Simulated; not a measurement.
# Tl2CdTe2: one candidate structure, part 3 of 3

Where does Tl2CdTe2 go from the start given, ThCr2Si2 type (I4/mmm, No. 139)?

DFT PBE, scalar-relativistic, plane waves, PAW. Earlier steps stand in the parts before.

### Step 4. Relaxing cell and atoms

input.yaml

```yaml
crystal:
  lattice:
    - [-2.8841682207, 2.8841682207, 6.1383321962]
    - [2.8841682207, -2.8841682207, 6.1383321962]
    - [2.8841682207, 2.8841682207, -6.1383321962]
  atoms:
    - { symbol: Tl, position: [0.25, 0.75, 0.5] }
    - { symbol: Tl, position: [0.75, 0.25, 0.5] }
    - { symbol: Cd, position: [0.0, 0.0, 0.0] }
    - { symbol: Te, position: [0.6148546801, 0.6148546801, 0.0] }
    - { symbol: Te, position: [0.3851453199, 0.3851453199, 0.0] }
basis:
  ecutwfc: 420
kpoints:
  mp_grid: { grid: [10, 10, 10] }
hamiltonian:
  xc: pbe
scf:
  occupations: { method: gaussian, width: 0.01 }
output:
  forces: true
  stress: true
  eigenvalues: true
relax:
  adjacent_minimum: "off"
  f_tol: 0.01
  max_steps: 80
  cell: { stress_tol: 0.05 }
```

Command:

```
$ dft run input.yaml --threads 1 --pin off --max-ram 2560MiB --backend cpu --events-out ev --progress --plain --runs-dir out
```

Output:

```text
Warning: RAYON_NUM_THREADS=1 ignored (pool sized by the plan → 1); use --threads N
Engine: dft, x86_64-unknown-linux-gnu
Pseudopotentials: kind: paw
Pseudopotential: Tl, paw, valence charge 13, recommended cutoff 420 eV (normal), Tl.paw
Pseudopotential: Cd, paw, valence charge 20, recommended cutoff 420 eV (normal), Cd.paw
Pseudopotential: Te, paw, valence charge 16, recommended cutoff 420 eV (normal), Te.paw
Functional definition: PBE
  parameter kappa = 0.804
  parameter beta = 0.06672455060314922
  exchange = pbe_x(kappa = kappa, mu = beta*pi^2/3)
  correlation = pbe_c(beta = beta)
Crystal: 5 atoms, lattice volume = 204.245 Å³
Basis set: ecut = 420 eV, 4037 PW (Γ), exchange–correlation on 100×100×100 points (8 copies of the dense FFT grid, shifted against one another)
Bands: 47, of which v1, the nominal top of the filled ones, is band 39 counted from 1 (38 counted from 0)
Symmetry: 16 space group operations
Space group: I4/mmm (ITA 139), of the structure as read, at distance tolerance 5.9e-5 Å
k-points: 102 of 1000
Non-local potential: Tl, projectors of the file, l = 0: 2, l = 1: 2, l = 2: 2, l = 3: 1
Non-local potential: Cd, projectors of the file, l = 0: 3, l = 1: 2, l = 2: 2, l = 3: 1
Non-local potential: Te, projectors of the file, l = 0: 2, l = 1: 2, l = 2: 2, l = 3: 2
PAW form: soft (Blöchl's): semilocal exchange-correlation on the pseudo side does not see the compensation charge
PAW one-centre angular grid: Tl, 590 points (default); XC on 64 Gauss nodes
PAW one-centre angular grid: Cd, 590 points (default); XC on 64 Gauss nodes
PAW one-centre angular grid: Te, 590 points (default); XC on 64 Gauss nodes
Initial density: superposition of atomic densities (neutral atoms: chi_scale 0, normalization atom), corrected by the library's trained network
Initial wavefunctions: pseudopotential atomic-orbital guess
Functional: x = pbe(κ = 0.804, μ = 0.2195149727645171), c = pbe(β = 0.06672455060314922)
SCF iter   1: F=—  HF=-45102.820810 eV  |F-HF|=—  |Δ(HF+E_count)|=         —  Δρ=1.50e-3  dr2=1.40e-2  ethr=1.77e-3  ⟨swp⟩=6.9  Hψ=18305  notcnv=0
preconditioner: auto → Resta (q_TF=auto, 2.324 Å⁻¹)  ε∞=4.0  [insulator: Δε(μ)=0.058 eV  Ē_g=10.660 eV  σ=0.010 eV  W_gap=1.00  n_scr=36 (ndim 8)  ℏωp=18.4 eV  f_vac=0.055  D(μ)=0.00/eV (n_scr^D=0)  ε∞_Penn≈4.0]
SCF iter   2: F=—  HF=-45102.820342 eV  |F-HF|=—  |Δ(HF+E_count)|=   4.68e-4  Δρ=8.97e-4  dr2=4.28e-3  ethr=1.80e-5  ⟨swp⟩=3.0  Hψ=8984  notcnv=0  defer=236
SCF iter   3: F=—  HF=-45102.820056 eV  |F-HF|=—  |Δ(HF+E_count)|=   2.86e-4  Δρ=2.69e-4  dr2=2.93e-4  ethr=5.48e-6  ⟨swp⟩=2.5  Hψ=5951  notcnv=0  defer=236
SCF iter   4: F=—  HF=-45102.820109 eV  |F-HF|=—  |Δ(HF+E_count)|=   5.29e-5  Δρ=1.07e-4  dr2=2.90e-5  ethr=3.75e-7  ⟨swp⟩=2.0  Hψ=7111  notcnv=0  defer=236
SCF iter   5: F=—  HF=-45102.820164 eV  |F-HF|=—  |Δ(HF+E_count)|=   5.51e-5  Δρ=4.88e-5  dr2=4.38e-6  ethr=3.72e-8  ⟨swp⟩=2.0  Hψ=8490  notcnv=0  defer=236
SCF iter   6: F=—  HF=-45102.820167 eV  |F-HF|=—  |Δ(HF+E_count)|=   2.86e-6  Δρ=9.94e-6  dr2=2.62e-7  ethr=5.62e-9  ⟨swp⟩=2.0  Hψ=8505  notcnv=0  defer=236
SCF iter   7: F=-45102.820167 eV  HF=-45102.820167 eV  |F-HF|=5.34e-9  |Δ(HF+E_count)|=   2.10e-7  Δρ=3.58e-6  dr2=3.76e-8  ethr=1.28e-10  ⟨swp⟩=10.4  Hψ=22359  notcnv=0
SCF 1 converged in 7 iterations: F = -45102.820167 eV  dr2 = 3.76e-8
relax step   1: F+E_penalty+E_count = -45102.82016717 eV  Δ(F+E_penalty+E_count) = +0.000e0 eV  max|allowed force component| = 2.501e-2 eV/Å  Δτ_max = 0.0000 Å  P = -0.008 GPa  Ω = 204.245 Å³  (7 SCF iters, dr2 threshold 1.00e-7 eV, accepted)
Crystal: 5 atoms, lattice volume = 204.223 Å³
Initial density: handed on by an earlier stage of this run
Initial wavefunctions: those handed on with the density
iter 1 solved again at ethr=4.01e-8 eV; its pass at ethr=3.10e-3 eV (dr2=3.13e-5 eV) is discarded
SCF iter   1: F=—  HF=-45102.820295 eV  |F-HF|=—  |Δ(HF+E_count)|=         —  Δρ=7.16e-5  dr2=1.39e-5  ethr=4.01e-8  ⟨swp⟩=3.0  Hψ=24274  notcnv=0
preconditioner: auto → Resta (q_TF=auto, 2.324 Å⁻¹)  ε∞=4.0  [insulator: Δε(μ)=0.057 eV  Ē_g=10.659 eV  σ=0.010 eV  W_gap=1.00  n_scr=36 (ndim 8)  ℏωp=18.4 eV  f_vac=0.056  D(μ)=0.00/eV (n_scr^D=0)  ε∞_Penn≈4.0]
SCF iter   2: F=—  HF=-45102.820292 eV  |F-HF|=—  |Δ(HF+E_count)|=   2.61e-6  Δρ=3.52e-5  dr2=2.51e-6  ethr=1.78e-8  ⟨swp⟩=2.0  Hψ=8350  notcnv=0
SCF iter   3: F=—  HF=-45102.820292 eV  |F-HF|=—  |Δ(HF+E_count)|=   2.59e-7  Δρ=8.02e-6  dr2=1.51e-7  ethr=3.21e-9  ⟨swp⟩=2.0  Hψ=7311  notcnv=0
SCF iter   4: F=-45102.820292 eV  HF=-45102.820292 eV  |F-HF|=1.28e-8  |Δ(HF+E_count)|=   4.33e-8  Δρ=2.00e-6  dr2=1.44e-8  ethr=5.01e-11  ⟨swp⟩=5.1  Hψ=16592  notcnv=0
SCF 2 converged in 4 iterations: F = -45102.820292 eV  dr2 = 1.44e-8
relax step   2: F+E_penalty+E_count = -45102.82029221 eV  Δ(F+E_penalty+E_count) = -1.250e-4 eV  max|allowed force component| = 7.655e-3 eV/Å  Δτ_max = 0.0019 Å  P = +0.016 GPa  Ω = 204.223 Å³  energy of the carried Pulay correction = +3.640e-6 eV  (4 SCF iters, dr2 threshold 3.91e-8 eV, accepted)
Initial wavefunctions: pseudopotential atomic-orbital guess (no wavefunctions were taken with the density)
iter 1 solved again at ethr=2.67e-7 eV; its pass at ethr=3.10e-3 eV (dr2=2.08e-4 eV) is discarded
SCF iter   1: F=—  HF=-45102.820184 eV  |F-HF|=—  |Δ(HF+E_count)|=         —  Δρ=2.67e-5  dr2=4.51e-8  ethr=2.67e-7  ⟨swp⟩=4.0  Hψ=32143  notcnv=0
eigensolver tolerance schedule: the retry pair's looser diagonalisation over-reported the residual by 4622.75 of it (diagonalisation noise at 0.66 of the residual, at the tolerance the schedule requests for it); recorded, not acted on — ethr = c·dr2/N_el stays at c = 1.0e-1
preconditioner: auto → Resta (q_TF=auto, 2.324 Å⁻¹)  ε∞=4.0  [insulator: Δε(μ)=0.057 eV  Ē_g=10.658 eV  σ=0.010 eV  W_gap=1.00  n_scr=36 (ndim 8)  ℏωp=18.4 eV  f_vac=0.057  D(μ)=0.00/eV (n_scr^D=0)  ε∞_Penn≈4.0]
SCF iter   2: F=—  HF=-45102.820272 eV  |F-HF|=—  |Δ(HF+E_count)|=   8.81e-5  Δρ=1.35e-5  dr2=1.50e-8  ethr=5.78e-11  ⟨swp⟩=3.2  Hψ=10806  notcnv=0
SCF iter   3: F=—  HF=-45102.820288 eV  |F-HF|=—  |Δ(HF+E_count)|=   1.53e-5  Δρ=5.93e-7  dr2=1.01e-9  ethr=1.92e-11  ⟨swp⟩=2.0  Hψ=6127  notcnv=0
SCF iter   4: F=—  HF=-45102.820288 eV  |F-HF|=—  |Δ(HF+E_count)|=   3.17e-9  Δρ=4.37e-7  dr2=2.57e-10  ethr=1.30e-12  ⟨swp⟩=2.0  Hψ=6278  notcnv=0
SCF iter   5: F=-45102.820288 eV  HF=-45102.820288 eV  |F-HF|=7.28e-11  |Δ(HF+E_count)|=   1.09e-8  Δρ=1.56e-7  dr2=4.41e-11  ethr=1.00e-12  ⟨swp⟩=3.4  Hψ=18280  notcnv=0
SCF 3 converged in 5 iterations: F = -45102.820288 eV  dr2 = 4.41e-11
relax step   3: F+E_penalty+E_count = -45102.82028753 eV  Δ(F+E_penalty+E_count) = +4.686e-6 eV  max|allowed force component| = 7.634e-3 eV/Å  Δτ_max = 0.0000 Å  P = +0.016 GPa  Ω = 204.223 Å³  stress off target by 2.88e-2 GPa  SCF on the basis re-selected at this cell (its energy is not comparable with the rows above)  (5 SCF iters)
basis re-selected at this cell: Δ(F+E_penalty+E_count) = +4.686e-6 eV, ΔP = +0.000 GPa vs the last step (what re-selecting the basis moved, of the pressure what is left beyond the Pulay correction that the steps carried, after the strain that the cell walked since its last selection, with what the two solves' SCF thresholds leave and, on support functions, any second-order correction that the steps lacked; it is no measure of the basis error at this ecutwfc). This SCF's stress stands 2.88e-2 GPa from its target on what of the cell is left free (relax.cell.stress_tol is 5.00e-2 GPa) and its largest allowed force component is 7.63e-3 eV/Å (relax.f_tol is 1.00e-2 eV/Å): within both
SCF converged after 5 iterations
Free energy (F): -45102.820288 eV
Harris-Foulkes:  -45102.820288 eV  (|F-HF|=7.28e-11)
Internal energy: -45102.820288 eV  (E = F + TS)
E sigma→0 (E₀):  -45102.820288 eV
Entropy (-TS):   -0.000000 eV (-0.000 meV/atom)
Fermi energy:    6.260173 eV
--- Per-component energies (eV) ---
  E_band       = -1231.583185
  E_kinetic    = 1529.021435
  E_local      = -9227.938618  (includes V_loc(G=0)·N_el)
  E_nonlocal   = 46.341945
  E_hartree    = 4486.845981
  E_xc         = -884.631446
  E_vxc        = -710.449235  (∫ρ·V_xc dr)
  E_paw        = -33733.609910  (= ΣΔE_a)
  E_vpaw       = -1842.249979  (= ΣTr[D̂ρ^β])
  E_aug_tail   = -0.000251  (compensation charges beyond the density's cutoff)
  E_ewald      = -7318.849423
  E_smearing   = -0.000000  (= −TS)
  E_closure    = 0.000000  (closes the sum)
  Σ components = -45102.820288   (vs F -45102.820288, Δ=0.00e0)
--- Forces (eV/Å), atoms counted from 1 ---
  atom   1  Tl     0.00000000     0.00000000     0.00000000
  atom   2  Tl    -0.00000000     0.00000000    -0.00000000
  atom   3  Cd    -0.00000000     0.00000000     0.00000000
  atom   4  Te     0.00000000     0.00000000     0.00763438
  atom   5  Te    -0.00000000     0.00000000    -0.00763438
  max |Σ_I F_I| component: 4.64e-17 eV/Å
--- Stress (GPa, compression-positive) ---
        0.028756      -0.000000       0.000000
       -0.000000       0.028756      -0.000000
        0.000000      -0.000000      -0.010663
  P = ⅓ Tr σ = 0.0156 GPa (0.156 kbar)
--- Band table (eV; the first three rows and the last of 102) ---
  k-point 0: bands = ["-95.7810", "-56.8444", "-56.8375", "-56.8375", "-30.8234", "-30.7196", "-30.7196", "-30.7037", "-30.6847", "-30.6847", "-30.5428", "-30.5414", "-30.5396", "-30.5381", "-5.7984", "-5.3391", "-5.1443", "-5.0878", "-5.0878", "-5.0778", "-5.0360", "-5.0360", "-5.0242", "-5.0058", "-4.9486", "-3.5165", "-1.6656", "-1.6545", "-1.6545", "-1.6434", "-1.6340", "-0.3121", "1.4007", "3.6267", "3.7695", "3.7695", "3.8545", "3.8545", "5.1482", "6.3691", "7.9072", "7.9561", "8.9528", "8.9528", "9.8054", "9.8054", "11.7289"]
  k-point 1: bands = ["-95.7810", "-56.8444", "-56.8375", "-56.8375", "-30.8234", "-30.7196", "-30.7196", "-30.7037", "-30.6847", "-30.6847", "-30.5428", "-30.5414", "-30.5396", "-30.5381", "-5.7948", "-5.3257", "-5.1365", "-5.0855", "-5.0825", "-5.0571", "-5.0443", "-5.0351", "-5.0289", "-5.0095", "-4.9583", "-3.5300", "-1.6640", "-1.6558", "-1.6529", "-1.6425", "-1.6349", "-0.3052", "1.1841", "3.2604", "3.7018", "3.8283", "4.2173", "4.2378", "4.9693", "6.5777", "7.7905", "7.9011", "8.8034", "9.2348", "9.7738", "9.8380", "11.2814"]
  k-point 2: bands = ["-95.7810", "-56.8443", "-56.8375", "-56.8375", "-30.8234", "-30.7197", "-30.7196", "-30.7037", "-30.6847", "-30.6846", "-30.5428", "-30.5414", "-30.5395", "-30.5381", "-5.7873", "-5.2908", "-5.1220", "-5.0692", "-5.0664", "-5.0637", "-5.0403", "-5.0333", "-5.0256", "-5.0071", "-4.9769", "-3.5676", "-1.6604", "-1.6595", "-1.6505", "-1.6401", "-1.6364", "-0.2755", "0.7771", "2.9181", "3.5321", "3.8307", "4.5693", "4.7822", "5.0289", "6.7805", "7.7420", "8.0160", "8.6752", "9.5889", "9.8701", "9.9460", "10.2675"]
  k-point 101: bands = ["-95.7810", "-56.8443", "-56.8375", "-56.8375", "-30.8234", "-30.7197", "-30.7197", "-30.7037", "-30.6846", "-30.6846", "-30.5428", "-30.5414", "-30.5395", "-30.5382", "-5.8426", "-5.1441", "-5.1243", "-5.0862", "-5.0862", "-5.0367", "-5.0367", "-5.0241", "-5.0078", "-4.9486", "-4.8453", "-4.2842", "-1.6523", "-1.6510", "-1.6510", "-1.6457", "-1.6341", "0.9468", "1.3730", "2.6966", "3.0005", "3.0005", "3.8987", "5.0900", "5.0900", "7.8596", "8.2842", "8.2842", "8.7276", "9.2079", "9.7936", "10.2162", "10.2162"]
--- Relaxed structure (2 steps of the walk, 2 accepted, 1 SCFs on fresh bases) ---
  F+E_penalty+E_count = -45102.82028753 eV   max|allowed force component| = 7.634e-3 eV/Å   (the final SCF, on the basis selected at the relaxed cell)
  cell:  # Å, volume = 204.2227 Å³
    - [-2.8853790947546005, 2.8853790947546005, 6.132508803370918]
    - [2.8853790947546005, -2.8853790947546005, 6.132508803370918]
    - [2.8853790947546005, 2.8853790947546005, -6.132508803370918]
  atoms:
    - { symbol: Tl, position: [0.24999999999999997, 0.75, 0.49999999999999994] }
    - { symbol: Tl, position: [0.75, 0.24999999999999997, 0.49999999999999994] }
    - { symbol: Cd, position: [7.065125430368145e-21, 7.065125430368152e-21, 4.173495174805989e-36] }
    - { symbol: Te, position: [0.6146985506686324, 0.6146985506686324, -7.30361655591048e-36] }
    - { symbol: Te, position: [0.3853014493313674, 0.3853014493313674, 1.0433737937014971e-36] }
```

Wall time 48 s (1 thread of AMD EPYC 9R45 (Zen 5), shared host); peak memory 0.99 GiB.

The steps of the relaxation:

| step | E - E(step 1) (eV/cell) | largest force component (eV/Å) | pressure (GPa) | volume (Å³) |
| --- | --- | --- | --- | --- |
| 1 | 0.0000 | 0.0250 | -0.01 | 204.25 |
| 2 | -0.0001 | 0.0077 | 0.02 | 204.22 |
| 3 | -0.0001 | 0.0076 | 0.02 | 204.22 |

Step 1 is the start. Step 3 repeats the geometry before it on a plane-wave basis chosen anew for that cell, so its energy need not be comparable with the rows above.

Lengths and angles in the start's conventional setting:

|  | before | after | change |
| --- | --- | --- | --- |
| a (Å) | 5.768 | 5.771 | 0.0 % |
| b (Å) | 5.768 | 5.771 | 0.0 % |
| c (Å) | 12.277 | 12.265 | -0.1 % |
| volume (Å³/atom) | 40.85 | 40.84 | 0.0 % |
| shortest distance (Å) | 2.820 | 2.814 | -0.2 % |
| space group (0.01 Å) | I4/mmm | I4/mmm | same |

The run keeps the 16 symmetry operations of the start, so it could not have lowered the symmetry.

### Step 5. Variant: ecutwfc 550 eV, scf.algorithm density_mixing

input.yaml

```yaml
crystal:
  lattice:
    - [-2.8853790948, 2.8853790948, 6.1325088034]
    - [2.8853790948, -2.8853790948, 6.1325088034]
    - [2.8853790948, 2.8853790948, -6.1325088034]
  atoms:
    - { symbol: Tl, position: [0.25, 0.75, 0.5] }
    - { symbol: Tl, position: [0.75, 0.25, 0.5] }
    - { symbol: Cd, position: [0.0, 0.0, 0.0] }
    - { symbol: Te, position: [0.6146985507, 0.6146985507, 0.0] }
    - { symbol: Te, position: [0.3853014493, 0.3853014493, 0.0] }
basis:
  ecutwfc: "550 eV"
kpoints:
  mp_grid: { grid: [10, 10, 10] }
hamiltonian:
  xc: pbe
scf:
  occupations: { method: gaussian, width: 0.01 }
  algorithm: density_mixing
output:
  forces: true
  eigenvalues: true
  stress: true
```

Command:

```
$ dft run input.yaml --threads 1 --pin off --max-ram 2560MiB --backend cpu --events-out ev --progress --plain --runs-dir out
```

Output, shortened:

```text
Warning: RAYON_NUM_THREADS=1 ignored (pool sized by the plan → 1); use --threads N
[...]
Pseudopotentials: kind: paw
Pseudopotential: Tl, paw, valence charge 13, recommended cutoff 420 eV (normal), Tl.paw
Pseudopotential: Cd, paw, valence charge 20, recommended cutoff 420 eV (normal), Cd.paw
Pseudopotential: Te, paw, valence charge 16, recommended cutoff 420 eV (normal), Te.paw
Functional definition: PBE
[...]
Crystal: 5 atoms, lattice volume = 204.223 Å³
[...]
  atom   2  Tl    -0.00000000     0.00000000     0.00000000
  atom   3  Cd     0.00000000     0.00000000     0.00000000
  atom   4  Te     0.00000000     0.00000000     0.00716687
  atom   5  Te     0.00000000     0.00000000    -0.00716687
[...]
--- Stress (GPa, compression-positive) ---
        0.028335      -0.000000       0.000000
       -0.000000       0.028335       0.000000
        0.000000       0.000000      -0.011898
  P = ⅓ Tr σ = 0.0149 GPa (0.149 kbar)
--- Band table (eV; the first three rows and the last of 102) ---
[...]
```

Run time: 18 s. Hardware: 1 thread of AMD EPYC 9R45 (Zen 5), shared host; peak memory 1.2 GiB.

```csv
run,ending,energy change,pressure (GPa),gap (eV),force (eV/Å),cycles,time
step 4,converged,0,0.0,0.06,0.01,-,48 s
variant,converged,-1.2 meV/atom,0.0,0.06,0.01,7,18 s
```

Changing the cutoff and solver moves the energy by -1.2 meV/atom. More plane waves (550 against 420 eV) lower the energy, so the reference carries at least that much basis error.

### Step 6. Results

The summary covers parts 1 to 3. Changes of volume or cell count from the first structure of part 1.

Formation energies count from the elements, computed with the same settings in runs not shown here.

| quantity | value |
| --- | --- |
| cell (conventional) | a = 5.771 Å, b = 5.771 Å, c = 12.265 Å, α = 90.00°, β = 90.00°, γ = 90.00° |
| space group | I4/mmm (No. 139) |
| volume | 40.84 Å³/atom |
| gap on the mesh | 0.06 eV |
| formation energy from the elements | -0.030 eV/atom |

What this shows: The space group stayed I4/mmm, and from the first guess the volume went from 28.97 to 40.84 Å³/atom. With -0.03 eV/atom it lies under the elements, which doesn't yet make it stable against other compounds of them. Spin-orbit coupling is left out, which matters for the bands of Te, Tl.
